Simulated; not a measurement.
# WS: magnetic states, part 2 of 3

This session on WS sets out to find which magnetic order is lowest.

DFT PBE+U, scalar-relativistic, plane waves, PAW.

**3. Relaxing from the start: large parallel starting moments**

input.yaml

```yaml
crystal:
  lattice:
    - [3.2404427506, 0.0, 0.0]
    - [0.0, 3.2404427506, 0.0]
    - [0.0, 0.0, 3.2404427506]
  atoms:
    - { symbol: W, position: [0.0, 0.0, 0.0], spin: 2.5 }
    - { symbol: S, position: [0.5, 0.5, 0.5] }
basis:
  ecutwfc: 420
kpoints:
  mp_grid: { grid: [12, 12, 12] }
hamiltonian:
  xc: pbe
  hubbard: { sites: [{ species: W, l: d, u_eff: 6.2 }] }
scf:
  occupations: { method: gaussian, width: 0.02 }
output:
  forces: true
  stress: true
  eigenvalues: true
  populations: true
magnetization:
  spin_polarized: true
relax:
  adjacent_minimum: "off"
  f_tol: 0.01
  max_steps: 60
  cell: { stress_tol: 0.05 }
```

The run is started by

```bash
dft run input.yaml --threads 1 --pin off --max-ram 2560MiB --backend cpu --events-out ev --progress --plain --runs-dir out
```

The log of the run:

```text
Warning: RAYON_NUM_THREADS=1 ignored (pool sized by the plan → 1); use --threads N
W: projections on atomic orbitals take those of the free atom [Kr 4d10 4f14] 5s2 5p6 5d4 6s2, of charge +0.00 (hamiltonian.pseudopotentials.projection_atoms); the dataset's partial waves leave at most 6.5e-5 of an orbital's norm unspanned inside its sphere
S: projections on atomic orbitals take those of the free atom [Ne] 3s2 3p4, of charge +0.00 (hamiltonian.pseudopotentials.projection_atoms); the dataset's partial waves leave at most 1.6e-7 of an orbital's norm unspanned inside its sphere
Engine: dft, x86_64-unknown-linux-gnu
Pseudopotentials: kind: paw
Pseudopotential: W, paw, valence charge 14, recommended cutoff 420 eV (normal), W.paw
Pseudopotential: S, paw, valence charge 6, recommended cutoff 420 eV (normal), S.paw
Functional definition: PBE
  parameter kappa = 0.804
  parameter beta = 0.06672455060314922
  exchange = pbe_x(kappa = kappa, mu = beta*pi^2/3)
  correlation = pbe_c(beta = beta)
Crystal: 2 atoms, lattice volume = 34.026 Å³
Basis set: ecut = 420 eV, 691 PW (Γ), exchange–correlation on 48×48×48 points (8 copies of the dense FFT grid, shifted against one another)
Bands: 16, of which v1, the nominal top of the filled ones, is band 10 counted from 1 (9 counted from 0)
Symmetry: 48 space group operations
Space group: Pm-3m (ITA 221), of the structure as read, at distance tolerance 3.2e-5 Å
Magnetic group: BNS 221.92 (UNI 1594), of the structure as read, at distance tolerance 3.2e-5 Å
k-points: 84 of 1728
Non-local potential: W, projectors of the file, l = 0: 3, l = 1: 2, l = 2: 2, l = 3: 1
Non-local potential: S, projectors of the file, l = 0: 2, l = 1: 2, l = 2: 2
PAW form: soft (Blöchl's): semilocal exchange-correlation on the pseudo side does not see the compensation charge
PAW one-centre angular grid: W, 590 points (default); XC on 64 Gauss nodes
PAW one-centre angular grid: S, 110 points (default); XC on 64 Gauss nodes
Initial density: superposition of atomic densities (chi_scale 0.1, normalization cell)
Starting moments: Σ|m| = 2.5 μB on 1 of 2 sites
Initial wavefunctions: pseudopotential atomic-orbital guess
Functional: x = pbe(κ = 0.804, μ = 0.2195149727645171), c = pbe(β = 0.06672455060314922)
iter 1 solved again at ethr=2.05e-3 eV; its pass at ethr=3.10e-3 eV (dr2=4.11e-1 eV) is discarded
SCF iter   1: F=—  HF=-11278.925367 eV  |F-HF|=—  |Δ(HF+E_count)|=         —  Δρ=2.90e-2 (↑1.19e-2 ↓2.90e-2)  dr2=4.14e-1  dr2_m=1.01e-1  M=3.023 μB ∫|m|=3.198 μB  β_m=1.00  ethr=2.05e-3  ⟨swp⟩=1.0  Hψ=18631  notcnv=0
preconditioner: auto → none  [metal: Δε(μ)=0.008 eV  Ē_g=10.201 eV  σ=0.020 eV  W_gap=0.21  n_scr=6 (ndim 8)  ℏωp=22.1 eV  f_vac=0.000  D(μ)=1.70/eV (n_scr^D=18)  sad-step TF]
SCF iter   2: F=—  HF=-11279.197530 eV  |F-HF|=—  |Δ(HF+E_count)|=   2.72e-1  Δρ=1.60e-2 (↑1.08e-2 ↓1.60e-2)  dr2=9.35e-2  dr2_m=4.08e-2  M=3.378 μB ∫|m|=3.671 μB  β_m=1.00  ethr=2.05e-3  ⟨swp⟩=2.1  Hψ=3922  notcnv=0
SCF iter   3: F=—  HF=-11279.443328 eV  |F-HF|=—  |Δ(HF+E_count)|=   2.46e-1  Δρ=1.20e-2 (↑1.20e-2 ↓8.50e-3)  dr2=2.23e-2  dr2_m=2.59e-2  M=3.658 μB ∫|m|=4.023 μB  β_m=1.00  ethr=4.67e-4  ⟨swp⟩=2.1  Hψ=4384  notcnv=0  defer=40
SCF iter   4: F=—  HF=-11279.656888 eV  |F-HF|=—  |Δ(HF+E_count)|=   2.14e-1  Δρ=4.86e-3 (↑4.86e-3 ↓3.05e-3)  dr2=3.40e-3  dr2_m=4.04e-3  M=3.769 μB ∫|m|=4.180 μB  β_m=1.00  ethr=1.11e-4  ⟨swp⟩=2.6  Hψ=5301  notcnv=0  defer=62
SCF iter   5: F=—  HF=-11279.787410 eV  |F-HF|=—  |Δ(HF+E_count)|=   1.31e-1  Δρ=3.66e-3 (↑3.66e-3 ↓1.99e-3)  dr2=2.93e-3  dr2_m=2.04e-3  M=3.859 μB ∫|m|=4.290 μB  β_m=0.30  ethr=1.70e-5  ⟨swp⟩=2.5  Hψ=5700  notcnv=0  defer=67
Mixer restart at iter 5: flushing history
spin-set hold released at iteration 5 (site moments contracting): the magnetisation degrees of freedom join the quasi-Newton model from the next iteration; the mixer history was flushed
SCF iter   6: F=—  HF=-11279.867165 eV  |F-HF|=—  |Δ(HF+E_count)|=   7.98e-2  Δρ=3.69e-3 (↑3.69e-3 ↓1.92e-3)  dr2=2.84e-3  dr2_m=2.08e-3  M=3.872 μB ∫|m|=4.324 μB  β_m=0.65  ethr=1.46e-5  ⟨swp⟩=1.8  Hψ=3697  notcnv=0  defer=73
SCF iter   7: F=—  HF=-11279.966653 eV  |F-HF|=—  |Δ(HF+E_count)|=   9.95e-2  Δρ=1.57e-3 (↑1.42e-3 ↓1.57e-3)  dr2=4.62e-3  dr2_m=1.51e-4  M=3.934 μB ∫|m|=4.422 μB  β_m=0.55  ethr=1.42e-5  ⟨swp⟩=3.0  Hψ=5980  notcnv=0  defer=75
SCF iter   8: F=—  HF=-11279.965977 eV  |F-HF|=—  |Δ(HF+E_count)|=   6.76e-4  Δρ=8.79e-4 (↑8.79e-4 ↓7.44e-4)  dr2=8.65e-5  dr2_m=1.73e-4  M=3.934 μB ∫|m|=4.429 μB  β_m=0.70  ethr=1.42e-5  ⟨swp⟩=2.3  Hψ=4855  notcnv=0  defer=84
SCF iter   9: F=—  HF=-11279.966561 eV  |F-HF|=—  |Δ(HF+E_count)|=   5.84e-4  Δρ=3.91e-4 (↑3.91e-4 ↓3.16e-4)  dr2=7.56e-6  dr2_m=3.49e-5  M=3.934 μB ∫|m|=4.435 μB  β_m=0.85  ethr=4.33e-7  ⟨swp⟩=2.0  Hψ=3957  notcnv=0  defer=84
SCF iter  10: F=—  HF=-11279.966691 eV  |F-HF|=—  |Δ(HF+E_count)|=   1.30e-4  Δρ=1.48e-4 (↑1.48e-4 ↓1.28e-4)  dr2=5.25e-6  dr2_m=4.59e-6  M=3.935 μB ∫|m|=4.440 μB  β_m=0.84  ethr=3.78e-8  ⟨swp⟩=2.1  Hψ=3995  notcnv=0  defer=84
SCF iter  11: F=—  HF=-11279.966708 eV  |F-HF|=—  |Δ(HF+E_count)|=   1.65e-5  Δρ=2.76e-5 (↑2.76e-5 ↓1.64e-5)  dr2=5.78e-8  dr2_m=1.35e-7  M=3.935 μB ∫|m|=4.442 μB  β_m=0.86  ethr=5.00e-10  ⟨swp⟩=5.2  Hψ=14167  notcnv=0
iter 12 did not close the SCF: its close was put off until two iterations running show no level that it waits for move by more than its bar (scf_convergence_deferred on its scf_iter line)
SCF iter  12: F=-11279.966708 eV  HF=-11279.966708 eV  |F-HF|=4.69e-9  |Δ(HF+E_count)|=   4.78e-7  Δρ=2.82e-6 (↑2.82e-6 ↓1.62e-6)  dr2=3.48e-10  dr2_m=1.34e-9  M=3.935 μB ∫|m|=4.443 μB  β_m=0.93  ethr=2.89e-10  ⟨swp⟩=4.7  Hψ=10018  notcnv=0
SCF iter  13: F=-11279.966708 eV  HF=-11279.966708 eV  |F-HF|=5.09e-11  |Δ(HF+E_count)|=   6.04e-9  Δρ=3.32e-7 (↑3.32e-7 ↓1.75e-7)  dr2=2.35e-11  dr2_m=1.38e-11  M=3.935 μB ∫|m|=4.443 μB  ethr=1.74e-12  ⟨swp⟩=1.0  Hψ=7660  notcnv=0
SCF 1 converged in 13 iterations: F = -11279.966708 eV  dr2 = 2.35e-11
relax step   1: F+E_penalty+E_count = -11279.96670809 eV  Δ(F+E_penalty+E_count) = +0.000e0 eV  max|allowed force component| = 3.386e-30 eV/Å  Δτ_max = 0.0000 Å  P = +17.389 GPa  Ω = 34.026 Å³  (13 SCF iters, dr2 threshold 1.00e-7 eV, accepted)
Crystal: 2 atoms, lattice volume = 39.249 Å³
Basis set: ecut = 420 eV, 751 PW (Γ), exchange–correlation on 48×48×48 points (8 copies of the dense FFT grid, shifted against one another)
Initial density: handed on by an earlier stage of this run
Starting moments: Σ|m| = 2.5 μB on 1 of 2 sites; this step starts from the density that it was given
Initial wavefunctions: those handed on with the density
iter 1 solved again at ethr=3.34e-5 eV; its pass at ethr=3.10e-3 eV (dr2=6.68e-3 eV) is discarded
SCF iter   1: F=—  HF=-11280.200348 eV  |F-HF|=—  |Δ(HF+E_count)|=         —  Δρ=7.97e-3 (↑6.90e-3 ↓7.97e-3)  dr2=6.26e-3  dr2_m=1.88e-2  M=4.000 μB ∫|m|=4.736 μB  β_m=0.30  ethr=3.34e-5  ⟨swp⟩=1.3  Hψ=17088  notcnv=0
preconditioner: auto → none  [insulator: Δε(μ)=0.070 eV  Ē_g=10.535 eV  σ=0.020 eV  W_gap=0.58  n_scr=6 (ndim 8)  ℏωp=20.5 eV  f_vac=0.000  D(μ)=0.38/eV (n_scr^D=0)  ε∞_Penn≈4.8]
SCF iter   2: F=—  HF=-11280.214642 eV  |F-HF|=—  |Δ(HF+E_count)|=   1.43e-2  Δρ=5.88e-3 (↑5.88e-3 ↓5.58e-3)  dr2=1.46e-3  dr2_m=1.14e-2  M=4.000 μB ∫|m|=4.748 μB  β_m=0.62  ethr=3.13e-5  ⟨swp⟩=2.1  Hψ=4233  notcnv=0
SCF iter   3: F=—  HF=-11280.235997 eV  |F-HF|=—  |Δ(HF+E_count)|=   2.14e-2  Δρ=1.51e-3 (↑1.28e-3 ↓1.51e-3)  dr2=4.98e-3  dr2_m=1.57e-4  M=4.000 μB ∫|m|=4.745 μB  β_m=0.53  ethr=7.31e-6  ⟨swp⟩=2.6  Hψ=5811  notcnv=0
SCF iter   4: F=—  HF=-11280.235224 eV  |F-HF|=—  |Δ(HF+E_count)|=   7.73e-4  Δρ=2.97e-4 (↑2.97e-4 ↓1.43e-4)  dr2=5.14e-5  dr2_m=1.00e-5  M=4.000 μB ∫|m|=4.756 μB  β_m=0.56  ethr=7.31e-6  ⟨swp⟩=2.2  Hψ=4911  notcnv=0
SCF iter   5: F=—  HF=-11280.235236 eV  |F-HF|=—  |Δ(HF+E_count)|=   1.21e-5  Δρ=8.39e-5 (↑8.39e-5 ↓6.14e-5)  dr2=1.71e-6  dr2_m=1.21e-6  M=4.000 μB ∫|m|=4.756 μB  β_m=0.72  ethr=2.57e-7  ⟨swp⟩=2.4  Hψ=3730  notcnv=0
iter 6 did not close the SCF: its close was put off for a magnetic moment that had not settled (scf_convergence_deferred on its scf_iter line)
SCF iter   6: F=-11280.235242 eV  HF=-11280.235242 eV  |F-HF|=1.27e-7  |Δ(HF+E_count)|=   5.50e-6  Δρ=1.24e-5 (↑1.24e-5 ↓9.28e-6)  dr2=5.00e-9  dr2_m=4.12e-8  M=4.000 μB ∫|m|=4.756 μB  β_m=0.86  ethr=1.00e-9  ⟨swp⟩=3.4  Hψ=11626  notcnv=0
iter 7 did not close the SCF: its close was put off until two iterations running show no level that it waits for move by more than its bar (scf_convergence_deferred on its scf_iter line)
SCF iter   7: F=-11280.235242 eV  HF=-11280.235242 eV  |F-HF|=6.49e-10  |Δ(HF+E_count)|=   1.63e-7  Δρ=1.84e-6 (↑1.84e-6 ↓1.15e-6)  dr2=6.51e-10  dr2_m=7.50e-10  M=4.000 μB ∫|m|=4.756 μB  β_m=0.93  ethr=2.50e-11  ⟨swp⟩=1.4  Hψ=8021  notcnv=0
SCF iter   8: F=-11280.235242 eV  HF=-11280.235242 eV  |F-HF|=3.64e-11  |Δ(HF+E_count)|=   1.32e-9  Δρ=2.02e-7 (↑1.61e-7 ↓2.02e-7)  dr2=1.75e-12  dr2_m=1.15e-11  M=4.000 μB ∫|m|=4.756 μB  ethr=3.25e-12  ⟨swp⟩=1.0  Hψ=7053  notcnv=0
SCF 2 converged in 8 iterations: F = -11280.235242 eV  dr2 = 1.75e-12
relax step   2: F+E_penalty+E_count = -11280.23524197 eV  Δ(F+E_penalty+E_count) = -2.685e-1 eV  max|allowed force component| = 5.916e-31 eV/Å  Δτ_max = 0.0000 Å  P = +0.899 GPa  Ω = 39.249 Å³  energy of the carried Pulay correction = -9.927e-4 eV  (8 SCF iters, dr2 threshold 2.00e-7 eV, accepted)
Crystal: 2 atoms, lattice volume = 39.580 Å³
iter 1 solved again at ethr=1.96e-7 eV; its pass at ethr=3.10e-3 eV (dr2=3.92e-5 eV) is discarded
SCF iter   1: F=—  HF=-11280.236151 eV  |F-HF|=—  |Δ(HF+E_count)|=         —  Δρ=4.57e-4 (↑4.12e-4 ↓4.57e-4)  dr2=1.94e-5  dr2_m=6.52e-5  M=4.000 μB ∫|m|=4.772 μB  β_m=0.30  ethr=1.96e-7  ⟨swp⟩=2.1  Hψ=16241  notcnv=0
preconditioner: auto → none  [insulator: Δε(μ)=0.075 eV  Ē_g=10.535 eV  σ=0.020 eV  W_gap=0.58  n_scr=6 (ndim 8)  ℏωp=20.4 eV  f_vac=0.000  D(μ)=0.38/eV (n_scr^D=0)  ε∞_Penn≈4.8]
SCF iter   2: F=—  HF=-11280.236212 eV  |F-HF|=—  |Δ(HF+E_count)|=   6.14e-5  Δρ=3.37e-4 (↑3.37e-4 ↓3.22e-4)  dr2=5.03e-6  dr2_m=3.81e-5  M=4.000 μB ∫|m|=4.773 μB  β_m=0.63  ethr=9.70e-8  ⟨swp⟩=2.2  Hψ=3495  notcnv=0
SCF iter   3: F=—  HF=-11280.236291 eV  |F-HF|=—  |Δ(HF+E_count)|=   7.88e-5  Δρ=7.76e-5 (↑7.69e-5 ↓7.76e-5)  dr2=1.53e-5  dr2_m=5.09e-7  M=4.000 μB ∫|m|=4.772 μB  β_m=0.53  ethr=2.52e-8  ⟨swp⟩=2.0  Hψ=4291  notcnv=0
iter 4 did not close the SCF: its close was put off for a magnetic moment that had not settled (scf_convergence_deferred on its scf_iter line)
SCF iter   4: F=-11280.236289 eV  HF=-11280.236289 eV  |F-HF|=3.80e-9  |Δ(HF+E_count)|=   2.51e-6  Δρ=1.87e-5 (↑1.87e-5 ↓9.56e-6)  dr2=1.58e-7  dr2_m=5.17e-8  M=4.000 μB ∫|m|=4.773 μB  β_m=0.57  ethr=1.00e-9  ⟨swp⟩=3.9  Hψ=12911  notcnv=0
SCF iter   5: F=-11280.236289 eV  HF=-11280.236289 eV  |F-HF|=1.43e-8  |Δ(HF+E_count)|=   6.94e-8  Δρ=4.43e-6 (↑4.43e-6 ↓3.50e-6)  dr2=3.83e-9  dr2_m=3.89e-9  M=4.000 μB ∫|m|=4.773 μB  ethr=7.88e-10  ⟨swp⟩=2.0  Hψ=8329  notcnv=0
SCF 3 converged in 5 iterations: F = -11280.236289 eV  dr2 = 3.83e-9
relax step   3: F+E_penalty+E_count = -11280.23628867 eV  Δ(F+E_penalty+E_count) = -1.047e-3 eV  max|allowed force component| = 3.287e-31 eV/Å  Δτ_max = 0.0000 Å  P = +0.176 GPa  Ω = 39.580 Å³  energy of the carried Pulay correction = -1.051e-3 eV  (5 SCF iters, dr2 threshold 2.00e-7 eV, accepted)
Crystal: 2 atoms, lattice volume = 39.661 Å³
iter 1 solved again at ethr=1.08e-8 eV; its pass at ethr=3.10e-3 eV (dr2=2.15e-6 eV) is discarded
SCF iter   1: F=—  HF=-11280.236311 eV  |F-HF|=—  |Δ(HF+E_count)|=         —  Δρ=1.11e-4 (↑1.02e-4 ↓1.11e-4)  dr2=1.05e-6  dr2_m=3.95e-6  M=4.000 μB ∫|m|=4.776 μB  β_m=0.30  ethr=1.08e-8  ⟨swp⟩=2.1  Hψ=15809  notcnv=0
preconditioner: auto → none  [insulator: Δε(μ)=0.075 eV  Ē_g=10.526 eV  σ=0.020 eV  W_gap=0.58  n_scr=6 (ndim 8)  ℏωp=20.4 eV  f_vac=0.000  D(μ)=0.38/eV (n_scr^D=0)  ε∞_Penn≈4.8]
SCF iter   2: F=—  HF=-11280.236315 eV  |F-HF|=—  |Δ(HF+E_count)|=   3.84e-6  Δρ=8.30e-5 (↑8.30e-5 ↓7.87e-5)  dr2=2.74e-7  dr2_m=2.30e-6  M=4.000 μB ∫|m|=4.777 μB  β_m=0.64  ethr=5.23e-9  ⟨swp⟩=2.2  Hψ=3610  notcnv=0
SCF iter   3: F=—  HF=-11280.236320 eV  |F-HF|=—  |Δ(HF+E_count)|=   4.95e-6  Δρ=1.97e-5 (↑1.97e-5 ↓1.84e-5)  dr2=9.74e-7  dr2_m=2.72e-8  M=4.000 μB ∫|m|=4.776 μB  β_m=0.53  ethr=3.87e-10  ⟨swp⟩=6.1  Hψ=12122  notcnv=0
SCF iter   4: F=-11280.236320 eV  HF=-11280.236320 eV  |F-HF|=4.46e-10  |Δ(HF+E_count)|=   1.76e-7  Δρ=4.36e-6 (↑4.36e-6 ↓2.31e-6)  dr2=9.20e-9  dr2_m=2.82e-9  M=4.000 μB ∫|m|=4.777 μB  ethr=3.87e-10  ⟨swp⟩=2.4  Hψ=9041  notcnv=0
SCF 4 converged in 4 iterations: F = -11280.236320 eV  dr2 = 9.20e-9
relax step   4: F+E_penalty+E_count = -11280.23632007 eV  Δ(F+E_penalty+E_count) = -3.140e-5 eV  max|allowed force component| = 1.044e-30 eV/Å  Δτ_max = 0.0000 Å  P = +0.003 GPa  Ω = 39.661 Å³  energy of the carried Pulay correction = -1.065e-3 eV  (4 SCF iters, dr2 threshold 7.74e-8 eV, accepted)
Initial wavefunctions: pseudopotential atomic-orbital guess (no wavefunctions were taken with the density)
iter 1 solved again at ethr=3.00e-8 eV; its pass at ethr=3.10e-3 eV (dr2=6.00e-6 eV) is discarded
SCF iter   1: F=—  HF=-11280.237289 eV  |F-HF|=—  |Δ(HF+E_count)|=         —  Δρ=1.78e-4 (↑1.78e-4 ↓1.37e-4)  dr2=2.27e-6  dr2_m=6.58e-7  M=4.000 μB ∫|m|=4.776 μB  β_m=0.30  ethr=3.00e-8  ⟨swp⟩=3.1  Hψ=21657  notcnv=0
SCF iter   2: F=—  HF=-11280.237350 eV  |F-HF|=—  |Δ(HF+E_count)|=   6.18e-5  Δρ=1.24e-4 (↑1.24e-4 ↓9.53e-5)  dr2=1.07e-6  dr2_m=3.25e-7  M=4.000 μB ∫|m|=4.776 μB  β_m=0.63  ethr=1.14e-8  ⟨swp⟩=1.4  Hψ=2892  notcnv=0
SCF iter   3: F=—  HF=-11280.237410 eV  |F-HF|=—  |Δ(HF+E_count)|=   5.99e-5  Δρ=3.95e-6 (↑3.95e-6 ↓3.20e-6)  dr2=2.99e-9  dr2_m=1.11e-9  M=4.000 μB ∫|m|=4.776 μB  β_m=0.66  ethr=5.33e-9  ⟨swp⟩=2.4  Hψ=4375  notcnv=0
SCF iter   4: F=—  HF=-11280.237410 eV  |F-HF|=—  |Δ(HF+E_count)|=   5.55e-8  Δρ=1.41e-6 (↑1.41e-6 ↓8.63e-7)  dr2=1.41e-9  dr2_m=2.15e-10  M=4.000 μB ∫|m|=4.776 μB  β_m=0.61  ethr=1.50e-11  ⟨swp⟩=2.0  Hψ=3975  notcnv=0
SCF iter   5: F=—  HF=-11280.237410 eV  |F-HF|=—  |Δ(HF+E_count)|=   1.00e-9  Δρ=5.63e-7 (↑4.39e-7 ↓5.63e-7)  dr2=1.72e-10  dr2_m=5.67e-11  M=4.000 μB ∫|m|=4.776 μB  β_m=0.60  ethr=7.07e-12  ⟨swp⟩=2.3  Hψ=3742  notcnv=0
SCF iter   6: F=-11280.237410 eV  HF=-11280.237410 eV  |F-HF|=4.00e-11  |Δ(HF+E_count)|=  3.24e-10  Δρ=2.05e-7 (↑2.05e-7 ↓1.78e-7)  dr2=1.78e-12  dr2_m=1.23e-11  M=4.000 μB ∫|m|=4.776 μB  ethr=1.00e-12  ⟨swp⟩=3.9  Hψ=10897  notcnv=0
SCF 5 converged in 6 iterations: F = -11280.237410 eV  dr2 = 1.78e-12
relax step   5: F+E_penalty+E_count = -11280.23741046 eV  Δ(F+E_penalty+E_count) = -1.090e-3 eV  max|allowed force component| = 5.916e-31 eV/Å  Δτ_max = 0.0000 Å  P = +0.010 GPa  Ω = 39.661 Å³  stress off target by 1.04e-2 GPa  SCF on the basis re-selected at this cell (its energy is not comparable with the rows above)  (6 SCF iters)
basis re-selected at this cell: Δ(F+E_penalty+E_count) = -1.090e-3 eV, ΔP = +0.007 GPa vs the last step (what re-selecting the basis moved, of the pressure what is left beyond the Pulay correction that the steps carried, after the strain that the cell walked since its last selection, with what the two solves' SCF thresholds leave and, on support functions, any second-order correction that the steps lacked; it is no measure of the basis error at this ecutwfc). This SCF's stress stands 1.04e-2 GPa from its target on what of the cell is left free (relax.cell.stress_tol is 5.00e-2 GPa) and its largest allowed force component is 5.92e-31 eV/Å (relax.f_tol is 1.00e-2 eV/Å): within both
SCF converged after 6 iterations
Magnetization: 4.0000 μB (12.0000 up, 8.0000 down)
Absolute magnetization: 4.7755 μB (∫|ρ↑−ρ↓|, with the PAW one-centre terms)
Spin contamination: 0.2989 ħ² per cell (⟨S²⟩ above its minimum at these occupations)
Per-site moments (μB) at R_I (Å): [(3.3877959603878014, 1.2182713075868838), (-0.3639915617460109, 1.2182713075868838)]
Free energy (F): -11280.237410 eV
Harris-Foulkes:  -11280.237410 eV  (|F-HF|=4.00e-11)
Internal energy: -11280.237334 eV  (E = F + TS)
E sigma→0 (E₀):  -11280.237372 eV
Entropy (-TS):   -0.000077 eV (-0.038 meV/atom)
Fermi energy:    12.538717 eV
--- Per-component energies (eV) ---
  E_band       = -186.523370
  E_kinetic    = 558.345917
  E_local      = -1036.291470  (includes V_loc(G=0)·N_el)
  E_nonlocal   = 34.890271
  E_hartree    = 361.975162
  E_xc         = -361.991112
  E_vxc        = -323.639550  (∫ρ·V_xc dr)
  E_hubbard    = 2.145792  (on-site DFT+U / exact-exchange correction)
  E_vhub       = -10.488608  (the Hubbard potential's part of the band-sum identity)
  E_paw        = -9165.164579  (= ΣΔE_a)
  E_vpaw       = -133.290171  (= ΣTr[D̂ρ^β])
  E_aug_tail   = -0.000068  (compensation charges beyond the density's cutoff)
  E_ewald      = -1674.147246
  E_smearing   = -0.000077  (= −TS)
  E_closure    = 0.000000  (closes the sum)
  Σ components = -11280.237410   (vs F -11280.237410, Δ=0.00e0)
--- Forces (eV/Å), atoms counted from 1 ---
  atom   1  W      0.00000000     0.00000000    -0.00000000
  atom   2  S     -0.00000000     0.00000000     0.00000000
  max |Σ_I F_I| component: 1.22e-30 eV/Å
--- Stress (GPa, compression-positive) ---
        0.010377       0.000000      -0.000000
        0.000000       0.010377      -0.000000
       -0.000000       0.000000       0.010377
  P = ⅓ Tr σ = 0.0104 GPa (0.104 kbar)
--- Band table (eV; the first three rows and the last of 168) ---
  k-point 0 ↑: bands = ["-61.5575", "-26.0889", "-26.0889", "-26.0889", "-1.9126", "6.4152", "6.4152", "10.4242", "10.4242", "10.4242", "10.5939", "10.5939", "10.5939", "11.2829", "21.0702", "21.0702"]
  k-point 1 ↑: bands = ["-61.5573", "-26.0968", "-26.0884", "-26.0884", "-1.8485", "6.4094", "6.4506", "9.7422", "9.8161", "9.8161", "10.6104", "11.2393", "11.2393", "12.0890", "20.7988", "21.2181"]
  k-point 2 ↑: bands = ["-61.5574", "-26.1178", "-26.0869", "-26.0869", "-1.6647", "6.2279", "6.5499", "9.2002", "9.2002", "9.2068", "10.6560", "11.9694", "11.9694", "13.1458", "20.1438", "21.4919"]
  k-point 83 ↓: bands = ["-59.9655", "-24.0105", "-24.0105", "-24.0105", "0.0798", "7.7780", "7.7780", "7.7780", "16.0017", "16.0017", "16.0017", "19.1764", "19.1764", "19.1764", "19.7676", "20.0193"]
Occupation matrices written to <dir>
--- Relaxed structure (4 steps of the walk, 4 accepted, 1 SCFs on fresh bases) ---
  F+E_penalty+E_count = -11280.23741046 eV   max|allowed force component| = 5.916e-31 eV/Å   (the final SCF, on the basis selected at the relaxed cell)
  cell:  # Å, volume = 39.6614 Å³
    - [3.4102752357880477, 1.532719247408175e-33, -1.348150961071065e-33]
    - [1.2759285881565438e-33, 3.4102752357880477, 2.5679065925163143e-34]
    - [-1.348150961071065e-33, 2.5679065925163143e-34, 3.4102752357880477]
  atoms:
    - { symbol: W, position: [1.5477645956189028e-35, -6.191058382475501e-36, -1.2382116764951108e-36] }
    - { symbol: S, position: [0.5, 0.5, 0.5] }
--- Löwdin populations: 2 sites ---
  site symbol       q [e]    m [muB]
     0      W     13.3696     4.4074
     1      S      6.4858    -0.5052
  spilling = 0.007228 (of n_electrons = 20.000000)
```

Run time: 71 s. Hardware: 1 thread of AMD EPYC (Zen 3), shared host; peak memory 0.45 GiB.

Relaxation path:

```csv
step,energy from step 1 (eV/cell),largest force component (eV/Å),pressure (GPa),volume (Å³)
1,0.0000,0.0000,17.39,34.03
2,-0.2685,0.0000,0.90,39.25
3,-0.2696,0.0000,0.18,39.58
4,-0.2696,0.0000,0.00,39.66
5,-0.2707,0.0000,0.01,39.66
```

Step 1 is the start. Step 5 repeats the geometry before it on a plane-wave basis chosen anew for that cell, so its energy need not be comparable with the rows above.

|  | before | after | change |
| --- | --- | --- | --- |
| a (Å) | 3.240 | 3.410 | +5.2 % |
| b (Å) | 3.240 | 3.410 | +5.2 % |
| c (Å) | 3.240 | 3.410 | +5.2 % |
| volume (Å³/atom) | 17.01 | 19.83 | +16.6 % |
| shortest distance (Å) | 2.806 | 2.953 | +5.2 % |
| space group (0.01 Å) | Pm-3m | Pm-3m | same |

Forces and stress were held to the start's 48 operations: a distortion of lower symmetry was not tested.

Read-out: -5640.1187 eV/atom at zero smearing, volume 19.83 Å³/atom and no gap on the mesh. Site moments in spheres: W +3.39, S -0.36 μB; cell moment 4.00 μB. The log warns that the count of filled bands differs between k-points.

(Continued in part 3 of 3.)
